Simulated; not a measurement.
# Ge2H6 alone in a box

A gas-phase reference: Ge2H6 in a box wide enough to part it from its images, to get its energy and shape.

Computed with an electronic-structure code (DFT PBE, scalar-relativistic, plane waves, PAW, unless a step's input says otherwise).

## (1) The starting structure

Bond lengths: Ge1–Ge2 2.365 Å, Ge1–H3 1.545 Å, Ge1–H4 1.578 Å, Ge1–H5 1.572 Å, Ge2–H6 1.563 Å, Ge2–H7 1.561 Å, Ge2–H8 1.533 Å. Angles: Ge1–Ge2–H6 108.9°, Ge1–Ge2–H7 109.6°, Ge1–Ge2–H8 111.0°, H6–Ge2–H7 108.8°, H6–Ge2–H8 109.7°, H7–Ge2–H8 108.8°, Ge2–Ge1–H3 109.3°, Ge2–Ge1–H4 109.5°, Ge2–Ge1–H5 110.4°, H3–Ge1–H4 109.2°, H3–Ge1–H5 109.2°, H4–Ge1–H5 109.2°.

Structure file:

```xyz
8

Ge    6.0977    7.3544    7.4688
Ge    8.4526    7.1352    7.4866
H     5.5000    6.3706    6.4385
H     5.7097    8.8293    7.0641
H     5.5079    7.0359    8.8905
H     8.8217    5.6707    7.8902
H     9.0627    8.1148    8.5373
H     9.0452    7.4563    6.1095
```

## (2) Relaxation

The input, input.yaml:

```yaml
crystal:
  lattice:
    - [14.5627235718, 0.0, 0.0]
    - [0.0, 14.5, 0.0]
    - [0.0, 0.0, 15.0]
  atoms:
    - { symbol: Ge, position: [0.418722068, 0.5071999858, 0.4979188857] }
    - { symbol: Ge, position: [0.5804297267, 0.4920850876, 0.499103967] }
    - { symbol: H, position: [0.3776766051, 0.4393498102, 0.4292359757] }
    - { symbol: H, position: [0.3920750662, 0.6089185056, 0.4709401672] }
    - { symbol: H, position: [0.3782173502, 0.4852378477, 0.5927029942] }
    - { symbol: H, position: [0.6057714441, 0.3910814944, 0.5260120547] }
    - { symbol: H, position: [0.6223233949, 0.5596383068, 0.5691515481] }
    - { symbol: H, position: [0.6211208581, 0.5142275929, 0.4072970058] }
  symmetry: { detect: false }
basis:
  ecutwfc: 420
kpoints:
  mp_grid: { grid: [1, 1, 1] }
hamiltonian:
  xc: pbe
scf:
  occupations: { method: gaussian, width: 0.005 }
output:
  forces: true
  eigenvalues: true
relax:
  adjacent_minimum: "off"
  f_tol: 0.01
  max_steps: 120
```

Run with:

```bash
$ dft run input.yaml --threads 4 --pin off --max-ram 11264MiB --backend cpu --events-out ev --progress --plain --runs-dir out
```

Standard output:

```text
Warning: RAYON_NUM_THREADS=4 ignored (pool sized by the plan → 4); use --threads N
Engine: dft, aarch64-unknown-linux-gnu
Pseudopotentials: kind: paw
Pseudopotential: Ge, paw, valence charge 14, recommended cutoff 420 eV (normal), Ge.paw
Pseudopotential: H, paw, valence charge 1, recommended cutoff 420 eV (normal), H.paw
Functional definition: PBE
  parameter kappa = 0.804
  parameter beta = 0.06672455060314922
  exchange = pbe_x(kappa = kappa, mu = beta*pi^2/3)
  correlation = pbe_c(beta = beta)
Crystal: 8 atoms, lattice volume = 3167.392 Å³
Basis set: ecut = 420 eV, 61855 PW (Γ), exchange–correlation on 200×200×216 points (8 copies of the dense FFT grid, shifted against one another)
Bands: 25, of which v1, the nominal top of the filled ones, is band 17 counted from 1 (16 counted from 0)
Symmetry: 1 space group operations
k-points: 1
Non-local potential: Ge, projectors of the file, l = 0: 2, l = 1: 2, l = 2: 3, l = 3: 1
Non-local potential: H, projectors of the file, l = 0: 2, l = 1: 1
PAW form: soft (Blöchl's): semilocal exchange-correlation on the pseudo side does not see the compensation charge
PAW one-centre angular grid: Ge, 590 points (default); XC on 64 Gauss nodes
PAW one-centre angular grid: H, 110 points (default); XC on 64 Gauss nodes
Initial density: superposition of atomic densities (neutral atoms: chi_scale 0, normalization atom), corrected by the library's trained network
Initial wavefunctions: pseudopotential atomic-orbital guess
Functional: x = pbe(κ = 0.804, μ = 0.2195149727645171), c = pbe(β = 0.06672455060314922)
SCF iter   1: F=—  HF=-8684.178556 eV  |F-HF|=—  |Δ(HF+E_count)|=         —  Δρ=3.89e-4  dr2=5.95e-3  ethr=1.77e-3  ⟨swp⟩=15.0  Hψ=178  notcnv=0
preconditioner: auto → Resta (q_TF=auto, 1.281 Å⁻¹)  ε∞=1.1  [insulator: Δε(μ)=6.080 eV  Ē_g=9.471 eV  σ=0.005 eV  W_gap=1.00  n_scr=110 (ndim 8)  ℏωp=2.5 eV  f_vac=0.924  D(μ)=0.00/eV (n_scr^D=0)  ε∞_Penn≈1.1  vacuum switching on, ρ_ref=6.5e-3 e/Å³]
SCF iter   2: F=—  HF=-8684.186053 eV  |F-HF|=—  |Δ(HF+E_count)|=   7.50e-3  Δρ=1.34e-4  dr2=9.09e-4  ethr=1.75e-5  ⟨swp⟩=5.0  Hψ=53  notcnv=0  defer=4
SCF iter   3: F=—  HF=-8684.188141 eV  |F-HF|=—  |Δ(HF+E_count)|=   2.09e-3  Δρ=6.73e-5  dr2=1.78e-4  ethr=2.67e-6  ⟨swp⟩=5.0  Hψ=48  notcnv=0  defer=4
SCF iter   4: F=—  HF=-8684.189048 eV  |F-HF|=—  |Δ(HF+E_count)|=   9.07e-4  Δρ=1.16e-5  dr2=4.90e-6  ethr=5.23e-7  ⟨swp⟩=6.0  Hψ=57  notcnv=0  defer=4
iter 5 did not close the SCF: its close was put off for the readings that it lacked (scf_convergence_deferred on its scf_iter line)
SCF iter   5: F=-8684.189069 eV  HF=-8684.189068 eV  |F-HF|=1.23e-6  |Δ(HF+E_count)|=   1.99e-5  Δρ=3.61e-6  dr2=5.41e-7  ethr=1.44e-8  ⟨swp⟩=3.0  Hψ=44  notcnv=0  defer=4
SCF iter   6: F=-8684.189069 eV  HF=-8684.189069 eV  |F-HF|=7.78e-8  |Δ(HF+E_count)|=   1.32e-6  Δρ=7.77e-7  dr2=2.57e-8  ethr=1.59e-9  ⟨swp⟩=18.0  Hψ=168  notcnv=0
SCF 1 converged in 6 iterations: F = -8684.189069 eV  dr2 = 2.57e-8
relax step   1: F+E_penalty+E_count = -8684.18906941 eV  Δ(F+E_penalty+E_count) = +0.000e0 eV  max|allowed force component| = 7.766e-1 eV/Å  Δτ_max = 0.0000 Å  (6 SCF iters, dr2 threshold 2.50e-6 eV, accepted)
Initial density: handed on by an earlier stage of this run
Initial wavefunctions: those handed on with the density
iter 1 solved again at ethr=1.68e-4 eV; its pass at ethr=3.10e-3 eV (dr2=5.72e-2 eV) is discarded
SCF iter   1: F=—  HF=-8684.245969 eV  |F-HF|=—  |Δ(HF+E_count)|=         —  Δρ=1.54e-3  dr2=5.75e-2  ethr=1.68e-4  ⟨swp⟩=3.0  Hψ=109  notcnv=0  defer=3
preconditioner: auto → Resta (q_TF=auto, 1.281 Å⁻¹)  ε∞=1.1  [insulator: Δε(μ)=6.065 eV  Ē_g=9.568 eV  σ=0.005 eV  W_gap=1.00  n_scr=110 (ndim 8)  ℏωp=2.5 eV  f_vac=0.926  D(μ)=0.00/eV (n_scr^D=0)  ε∞_Penn≈1.1  vacuum switching on, ρ_ref=6.6e-3 e/Å³]
SCF iter   2: F=—  HF=-8684.233371 eV  |F-HF|=—  |Δ(HF+E_count)|=   1.26e-2  Δρ=6.08e-4  dr2=5.50e-3  ethr=1.68e-4  ⟨swp⟩=3.0  Hψ=36  notcnv=0  defer=3
SCF iter   3: F=—  HF=-8684.233878 eV  |F-HF|=—  |Δ(HF+E_count)|=   5.06e-4  Δρ=2.27e-4  dr2=7.27e-4  ethr=1.62e-5  ⟨swp⟩=3.0  Hψ=36  notcnv=0  defer=3
SCF iter   4: F=—  HF=-8684.234061 eV  |F-HF|=—  |Δ(HF+E_count)|=   1.84e-4  Δρ=3.53e-5  dr2=3.16e-5  ethr=2.14e-6  ⟨swp⟩=7.0  Hψ=52  notcnv=0  defer=3
SCF iter   5: F=-8684.234055 eV  HF=-8684.234055 eV  |F-HF|=5.57e-7  |Δ(HF+E_count)|=   6.31e-6  Δρ=8.15e-6  dr2=2.22e-6  ethr=9.31e-8  ⟨swp⟩=18.0  Hψ=158  notcnv=0
SCF 2 converged in 5 iterations: F = -8684.234055 eV  dr2 = 2.22e-6
relax step   2: F+E_penalty+E_count = -8684.23405459 eV  Δ(F+E_penalty+E_count) = -4.499e-2 eV  max|allowed force component| = 1.861e-1 eV/Å  Δτ_max = 0.0857 Å  (5 SCF iters, dr2 threshold 3.77e-5 eV, accepted)
SCF iter   1: F=—  HF=-8684.240483 eV  |F-HF|=—  |Δ(HF+E_count)|=         —  Δρ=4.27e-4  dr2=4.70e-3  ethr=1.51e-4  ⟨swp⟩=4.0  Hψ=57  notcnv=0  defer=4
preconditioner: auto → Resta (q_TF=auto, 1.281 Å⁻¹)  ε∞=1.1  [insulator: Δε(μ)=6.089 eV  Ē_g=9.570 eV  σ=0.005 eV  W_gap=1.00  n_scr=110 (ndim 8)  ℏωp=2.5 eV  f_vac=0.927  D(μ)=0.00/eV (n_scr^D=0)  ε∞_Penn≈1.1  vacuum switching on, ρ_ref=6.6e-3 e/Å³]
SCF iter   2: F=—  HF=-8684.239438 eV  |F-HF|=—  |Δ(HF+E_count)|=   1.05e-3  Δρ=1.79e-4  dr2=4.69e-4  ethr=1.38e-5  ⟨swp⟩=4.0  Hψ=49  notcnv=0  defer=4
SCF iter   3: F=—  HF=-8684.239436 eV  |F-HF|=—  |Δ(HF+E_count)|=   1.94e-6  Δρ=6.00e-5  dr2=5.19e-5  ethr=1.38e-6  ⟨swp⟩=2.0  Hψ=31  notcnv=0  defer=4
SCF iter   4: F=—  HF=-8684.239452 eV  |F-HF|=—  |Δ(HF+E_count)|=   1.62e-5  Δρ=1.06e-5  dr2=2.44e-6  ethr=1.53e-7  ⟨swp⟩=4.0  Hψ=43  notcnv=0  defer=4
SCF iter   5: F=-8684.239453 eV  HF=-8684.239453 eV  |F-HF|=1.45e-7  |Δ(HF+E_count)|=   5.49e-7  Δρ=2.88e-6  dr2=1.94e-7  ethr=6.37e-9  ⟨swp⟩=16.0  Hψ=139  notcnv=0
SCF 3 converged in 5 iterations: F = -8684.239453 eV  dr2 = 1.94e-7
relax step   3: F+E_penalty+E_count = -8684.23945300 eV  Δ(F+E_penalty+E_count) = -5.398e-3 eV  max|allowed force component| = 6.952e-2 eV/Å  Δτ_max = 0.0287 Å  (5 SCF iters, dr2 threshold 2.16e-6 eV, accepted)
SCF iter   1: F=—  HF=-8684.239824 eV  |F-HF|=—  |Δ(HF+E_count)|=         —  Δρ=1.04e-4  dr2=2.50e-4  ethr=8.28e-6  ⟨swp⟩=4.0  Hψ=58  notcnv=0  defer=4
preconditioner: auto → Resta (q_TF=auto, 1.281 Å⁻¹)  ε∞=1.1  [insulator: Δε(μ)=6.062 eV  Ē_g=9.575 eV  σ=0.005 eV  W_gap=1.00  n_scr=110 (ndim 8)  ℏωp=2.5 eV  f_vac=0.927  D(μ)=0.00/eV (n_scr^D=0)  ε∞_Penn≈1.1  vacuum switching on, ρ_ref=6.6e-3 e/Å³]
SCF iter   2: F=—  HF=-8684.239755 eV  |F-HF|=—  |Δ(HF+E_count)|=   6.95e-5  Δρ=4.74e-5  dr2=3.30e-5  ethr=7.36e-7  ⟨swp⟩=3.0  Hψ=45  notcnv=0  defer=4
SCF iter   3: F=—  HF=-8684.239761 eV  |F-HF|=—  |Δ(HF+E_count)|=   5.87e-6  Δρ=1.29e-5  dr2=3.22e-6  ethr=9.72e-8  ⟨swp⟩=2.0  Hψ=27  notcnv=0  defer=4
SCF iter   4: F=-8684.239762 eV  HF=-8684.239762 eV  |F-HF|=9.02e-8  |Δ(HF+E_count)|=   1.17e-6  Δρ=2.31e-6  dr2=1.16e-7  ethr=8.88e-10  ⟨swp⟩=13.0  Hψ=149  notcnv=0
SCF 4 converged in 4 iterations: F = -8684.239762 eV  dr2 = 1.16e-7
relax step   4: F+E_penalty+E_count = -8684.23976195 eV  Δ(F+E_penalty+E_count) = -3.090e-4 eV  max|allowed force component| = 1.932e-3 eV/Å  Δτ_max = 0.0084 Å  (4 SCF iters, dr2 threshold 3.02e-7 eV, accepted)
iter 1 solved again at ethr=3.41e-10 eV; its pass at ethr=3.10e-3 eV (dr2=1.16e-7 eV) is discarded
SCF iter   1: F=—  HF=-8684.239767 eV  |F-HF|=—  |Δ(HF+E_count)|=         —  Δρ=2.30e-6  dr2=1.16e-7  ethr=3.41e-10  ⟨swp⟩=1.0  Hψ=74  notcnv=0
preconditioner: auto → Resta (q_TF=auto, 1.281 Å⁻¹)  ε∞=1.1  [insulator: Δε(μ)=6.058 eV  Ē_g=9.577 eV  σ=0.005 eV  W_gap=1.00  n_scr=110 (ndim 8)  ℏωp=2.5 eV  f_vac=0.927  D(μ)=0.00/eV (n_scr^D=0)  ε∞_Penn≈1.1  vacuum switching on, ρ_ref=6.7e-3 e/Å³]
SCF iter   2: F=-8684.239762 eV  HF=-8684.239762 eV  |F-HF|=6.52e-8  |Δ(HF+E_count)|=   5.52e-6  Δρ=1.11e-6  dr2=2.12e-8  ethr=2.94e-10  ⟨swp⟩=6.0  Hψ=112  notcnv=0
SCF 5 converged in 2 iterations: F = -8684.239762 eV  dr2 = 2.12e-8
relax step   5: F+E_penalty+E_count = -8684.23976201 eV  Δ(F+E_penalty+E_count) = -5.801e-8 eV  max|allowed force component| = 1.873e-3 eV/Å  Δτ_max = 0.0000 Å  (2 SCF iters, accepted)
SCF converged after 2 iterations
Free energy (F): -8684.239762 eV
Harris-Foulkes:  -8684.239762 eV  (|F-HF|=6.52e-8)
Internal energy: -8684.239762 eV  (E = F + TS)
E sigma→0 (E₀):  -8684.239762 eV
Fermi energy:    -3.855170 eV
--- Per-component energies (eV) ---
  E_band       = -701.925158
  E_kinetic    = 300.202784
  E_local      = -11753.365423  (includes V_loc(G=0)·N_el)
  E_nonlocal   = 850.318793
  E_hartree    = 5366.259860
  E_xc         = -202.115104
  E_vxc        = -194.772560  (∫ρ·V_xc dr)
  E_paw        = -4046.739561  (= ΣΔE_a)
  E_vpaw       = -636.816525  (= ΣTr[D̂ρ^β])
  E_aug_tail   = -0.007025  (compensation charges beyond the density's cutoff)
  E_ewald      = 801.205914
  E_smearing   = -0.000000  (= −TS)
  E_closure    = 0.000000  (closes the sum)
  Σ components = -8684.239762   (vs F -8684.239762, Δ=0.00e0)
--- Forces (eV/Å), atoms counted from 1 ---
  atom   1  Ge     0.00187255    -0.00013777     0.00037172
  atom   2  Ge    -0.00148423     0.00012260     0.00025703
  atom   3  H      0.00003886    -0.00058942    -0.00077555
  atom   4  H      0.00055432     0.00083685    -0.00019263
  atom   5  H     -0.00040535    -0.00036390     0.00067655
  atom   6  H     -0.00002124    -0.00085505     0.00032216
  atom   7  H     -0.00008229     0.00079948     0.00029889
  atom   8  H     -0.00047692     0.00021049    -0.00099139
  max |Σ_I F_I| component: 3.32e-5 eV/Å
--- Band table (eV) ---
  k-point 0: bands = ["-28.5406", "-28.4697", "-28.4697", "-28.4287", "-28.4287", "-28.3817", "-28.3817", "-28.3383", "-28.3383", "-28.2934", "-14.5185", "-12.8968", "-8.4744", "-8.4743", "-7.8219", "-7.8218", "-6.8842", "-0.8261", "-0.6622", "0.0203", "0.0215", "0.2634", "0.3861", "0.4769", "0.4862"]
--- Relaxed structure (5 steps of the walk, 5 accepted, 0 SCFs on fresh bases) ---
  F+E_penalty+E_count = -8684.23976201 eV   max|allowed force component| = 1.873e-3 eV/Å
  atoms:
    - { symbol: Ge, position: [0.416706717273249, 0.5077933767026724, 0.4978157122644941] }
    - { symbol: Ge, position: [0.5823762310305484, 0.4916604405408552, 0.5002451725939413] }
    - { symbol: H, position: [0.3741254574589008, 0.44080940912586036, 0.4297889840233878] }
    - { symbol: H, position: [0.3894573849896749, 0.6067615993686426, 0.4717973189066504] }
    - { symbol: H, position: [0.37611272882440444, 0.48652762951794176, 0.5903023894099159] }
    - { symbol: H, position: [0.6095318693225982, 0.3925319709238294, 0.5257839634147059] }
    - { symbol: H, position: [0.6248924447442339, 0.5582283299422696, 0.5686927340938381] }
    - { symbol: H, position: [0.6231336796563901, 0.5134258748779289, 0.40793632369306626] }
```

Run time: 19 s. Hardware: 4 threads of Arm Neoverse V1, shared host; peak memory 1.4 GiB.

| step | energy from step 1 (eV) | largest force component (eV/Å) |
| --- | --- | --- |
| 1 | 0.0000 | 0.7766 |
| 2 | -0.0450 | 0.1861 |
| 3 | -0.0504 | 0.0695 |
| 4 | -0.0507 | 0.0019 |
| 5 | -0.0507 | 0.0019 |

After: Bond lengths: Ge1–Ge2 2.424 Å, Ge1–H3 1.539 Å, Ge1–H4 1.539 Å, Ge1–H5 1.539 Å, Ge2–H6 1.539 Å, Ge2–H7 1.539 Å, Ge2–H8 1.539 Å. Angles: Ge1–Ge2–H6 110.5°, Ge1–Ge2–H7 110.5°, Ge1–Ge2–H8 110.5°, H6–Ge2–H7 108.4°, H6–Ge2–H8 108.4°, H7–Ge2–H8 108.4°, Ge2–Ge1–H3 110.5°, Ge2–Ge1–H4 110.5°, Ge2–Ge1–H5 110.4°, H3–Ge1–H4 108.4°, H3–Ge1–H5 108.4°, H4–Ge1–H5 108.4°.

## (3) Results

```
                                         quantity          value
                                           energy  -8684.2398 eV
                                    shortest bond        1.539 Å
gap between highest filled and lowest empty level        6.06 eV
```

**Reading.** The run has no spin polarisation, as suits a closed shell.
